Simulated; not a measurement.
**YbPd: a line through a two-coordinate scan**

Computed with an electronic-structure code (DFT PBEsol, scalar-relativistic, plane waves, PAW, unless a step's input says otherwise).

## 1. The starting structure

The structure is cubic, space group Pm-3m (No. 221). The conventional cell has a = 3.428 Å, b = 3.428 Å, c = 3.428 Å, α = 90.00°, β = 90.00°, γ = 90.00°. Yb (site symmetry m-3m) is surrounded by 8 Pd at 2.97 Å. Pd (site symmetry m-3m) has 8 Yb at 2.97 Å as nearest neighbours.

Coordinates:

```
CELL_PARAMETERS angstrom
3.42806 0.00000 0.00000
0.00000 3.42806 0.00000
0.00000 0.00000 3.42806
ATOMIC_POSITIONS crystal
Yb 0.00000 0.00000 0.00000
Pd 0.50000 0.50000 0.50000
```

It is the result of an earlier relaxation at this level (volume 20.14 Å³/atom; gap on the mesh: none (metal)).

## 2. The scan

The energy is mapped over a normal mode and a strain (zone-centre modes of the cell shown) (x along [1 0 0], y along [0 1 0], z along [0 0 1] of the conventional cell).

First coordinate, amplitude of mode 4 (116 cm⁻¹), largest displacement in the unstrained cell: 11 values from −0.266 Å. Second coordinate, normal strain along x: 7 values from −7.00 %.

Nothing else is relaxed (the pattern is fixed in fractional coordinates). Energies count from the relaxed high-symmetry cell. Points are written as (first, second).

The modes come from a phonon run on the reference cell, made beforehand.

The patterns, per unit of each coordinate (Å):

```tsv
atom	x1	y1	z1
Yb1	-0.615	0.000	0.000
Pd2	1.000	0.000	0.000
```

## 3. Grid point (−0.053 Å, −7.00 %)

Contents of input.yaml:

```yaml
crystal:
  lattice:
    - [3.1880921846, 0.0, 0.0]
    - [0.0, 3.4280561125, 0.0]
    - [0.0, 0.0, 3.4280561125]
  atoms:
    - { symbol: Yb, position: [0.0095436964, 0.0, 0.0] }
    - { symbol: Pd, position: [0.4844810008, 0.5, 0.5] }
basis:
  ecutwfc: 420
kpoints:
  mp_grid: { grid: [14, 14, 14] }
hamiltonian:
  xc: pbesol
scf:
  occupations: { method: gaussian, width: 0.15 }
output:
  forces: true
  stress: true
  eigenvalues: true
```

The run is started by

```bash
$ dft run input.yaml --threads 2 --pin off --max-ram 5120MiB --backend cpu --events-out ev --progress --plain --runs-dir out
```

Q: Estimate wall time and peak memory on 2 threads of Arm Neoverse V1, shared host.

About 19 s, with a peak of 0.53 GiB.
